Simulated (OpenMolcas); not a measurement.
# SnBr4 (stannic bromide): PBE50/ANO-RCC-VDZP (DKH4, RICD fitting)

What is the vertical electron affinity of SnBr4 (stannic bromide) at PBE50/ANO-RCC-VDZP (DKH4, RICD fitting)? 

Program for the calculation: OpenMolcas 26.06.

**1. Starting point**

SnBr4: 5 atoms, total charge 0, spin state singlet. As SMILES, `[Br][Sn]([Br])([Br])[Br]`. Geometry: a GFN2-xTB relaxation, a rough one for these elements and not checked as a minimum.

Bond lengths: Br1–Sn2 2.551 Å, Sn2–Br3 2.553 Å, Sn2–Br4 2.552 Å, Sn2–Br5 2.552 Å. Angles: Br1–Sn2–Br3 109.5°, Br1–Sn2–Br4 109.5°, Br1–Sn2–Br5 109.5°, Br3–Sn2–Br4 109.4°, Br3–Sn2–Br5 109.4°, Br4–Sn2–Br5 109.5°.

**2. Energy and forces at PBE50/ANO-RCC-VDZP (DKH4, RICD fitting)**

job.inp

```
* Br4Sn Kohn-Sham DFT

&gateway
  coord
  5
  bohr
  Br    -2.19380196     0.02443416     4.29389239
  Sn    -0.00177634     0.00049133     0.00139840
  Br     4.07986201    -2.55504200     0.29349336
  Br    -2.91373092    -1.99645786    -3.28330466
  Br     1.02942831     4.52655547    -1.30547950
  basis=ANO-RCC-VDZP
  group=NoSym
  ricd

&seward
  relativistic=R04O02
  expert

&scf
  ksdft=HYB_GGA_XC_PBE50
  prorbitals=0

&alaska
```

Launch:

```console
$ export MOLCAS_MEM=1860
$ pymolcas job.inp > job.log
```

What it wrote:

```text
--- Start Module: gateway ---
[...]
--- Stop Module: gateway /rc=_RC_ALL_IS_WELL_ ---
[...]
 ###    WARNING:  EXPERT option is ON!                                       ###
 ###############################################################################
               SEWARD will generate:
[...]
      Basis functions          151
[...]
--- Start Module: scf ---
[...]
       Convergence after  10 Iterations
[...]
::    Total KS-DFT energy                          -16600.9950127156
[...]
      Total spin, S                                     0.0000000000
[...]
      Total electronic charge=  190.000000
      Total            charge=   -0.000000
[...]
      Dipole Moment (debye):
      Origin of the operator (angstrom)=   -0.0001    0.0000    0.0001
                   X= -1.1056E-02               Y=  3.5879E-03               Z=  8.5569E-03           Total=  1.4433E-02
      Quadrupole Moment (debye*angstrom):
[...]
--- Stop Module: scf /rc=_RC_ALL_IS_WELL_ ---
[...]
--- Start Module: alaska ---
[...]
 *              Molecular gradients               *
 **************************************************
  Irreducible representation: a
 ------------------------------------------------------------------------------------------
                              X                       Y                       Z
 ------------------------------------------------------------------------------------------
  BR1              -1.17602014057283E-02    1.32566221793362E-04    2.30653982940083E-02
  SN2              -2.71981161877523E-04    6.78840187662531E-05    1.86862241397495E-04
  BR3               2.21734599016230E-02   -1.38729447669306E-02    1.57807445412939E-03
  BR4              -1.57107548615159E-02   -1.07710662970533E-02   -1.77687874220709E-02
  BR5               5.56947752799886E-03    2.44435608236842E-02   -7.06154756684896E-03
 ------------------------------------------------------------------------------------------
--- Stop Module: alaska /rc=_RC_ALL_IS_WELL_ ---
[...]
```

Run time: 1.9 min. Hardware: 1 thread of Arm Neoverse V1, shared host; peak memory 0.44 GiB.

**3. The doublet anion, same level**

job.inp

```
>>> EXPORT MOLCAS_PRINT=2
&gateway
coord
5
bohr
Br    -2.19380196     0.02443416     4.29389239
Sn    -0.00177634     0.00049133     0.00139840
Br     4.07986201    -2.55504200     0.29349336
Br    -2.91373092    -1.99645786    -3.28330466
Br     1.02942831     4.52655547    -1.30547950
basis=ANO-RCC-VDZP
group=NoSym
ricd
&seward
relativistic=R04O02
expert
&scf
uhf
charge=-1
spin=2
ksdft=HYB_GGA_XC_PBE50
prorbitals=0
&alaska
```

Launch:

```console
$ export MOLCAS_MEM=1860
$ pymolcas job.inp > job.log
```

What it wrote:

```text
--- Start Module: gateway ---
[...]
--- Stop Module: gateway /rc=_RC_ALL_IS_WELL_ ---
[...]
 ###    WARNING:  EXPERT option is ON!                                       ###
 ###############################################################################
               SEWARD will generate:
[...]
      Basis functions          151
[...]
--- Start Module: scf ---
[...]
       Convergence after  15 Iterations
[...]
::    Total KS-DFT energy                          -16601.1078816944
[...]
      Total spin, S                                     0.5035150346
[...]
      Total electronic charge=  191.000000
      Total            charge=   -1.000000
[...]
      Dipole Moment (debye):
      Origin of the operator (angstrom)=   -0.0001    0.0000    0.0001
                   X= -1.3022E-02               Y=  4.6458E-03               Z=  1.0021E-02           Total=  1.7076E-02
      Center of Charge (angstrom)
[...]
--- Stop Module: scf /rc=_RC_ALL_IS_WELL_ ---
[...]
--- Start Module: alaska ---
[...]
 *              Molecular gradients               *
 **************************************************
  Irreducible representation: a
 ------------------------------------------------------------------------------------------
                              X                       Y                       Z
 ------------------------------------------------------------------------------------------
  BR1               7.62446049395749E-03   -8.42121205827384E-05   -1.48888476634141E-02
  SN2              -2.73271495616727E-04    7.47592582698974E-05    1.89051394596577E-04
  BR3              -1.38295992998962E-02    8.66804884488204E-03   -1.00340947456701E-03
  BR4               1.00071922373246E-02    6.85648843875697E-03    1.12317116090708E-02
  BR5              -3.52878193608319E-03   -1.55150844213239E-02    4.47149413462711E-03
 ------------------------------------------------------------------------------------------
--- Stop Module: alaska /rc=_RC_ALL_IS_WELL_ ---
[...]
```

Run time: 2.8 min. Hardware: 1 thread of Arm Neoverse V1, shared host; peak memory 0.44 GiB.

**4. Outcome**

At PBE50/ANO-RCC-VDZP (DKH4, RICD fitting):

| quantity | value |
| --- | --- |
| singlet SnBr4: total energy | -16600.99501 Eh |
| singlet SnBr4: dipole moment | 0.01 D |
| singlet SnBr4: HOMO energy | -10.33 eV |
| singlet SnBr4: LUMO energy | -3.94 eV |
| singlet SnBr4: HOMO–LUMO gap | 6.39 eV |
| singlet SnBr4: largest force on an atom | 1.347 eV/Å |
| doublet anion: total energy | -16601.10788 Eh |
| doublet anion: HOMO energy (highest over α and β) | -2.21 eV |
| doublet anion: LUMO energy (lowest over α and β) | 1.19 eV |
| doublet anion: ⟨S²⟩ | 0.757 |
| doublet anion: largest force on an atom | 0.860 eV/Å |
| vertical electron affinity (to the doublet anion) | 3.071 eV |

What this shows: At fixed nuclei the extra electron is bound by 3.07 eV (296 kJ/mol). The largest force (singlet SnBr4) is 1.35 eV/Å: the shape isn't a stationary point for this species at this level. Mulliken charges (doublet anion) run from -0.47 on Br3 to +0.87 on Sn2; they depend strongly on the basis.
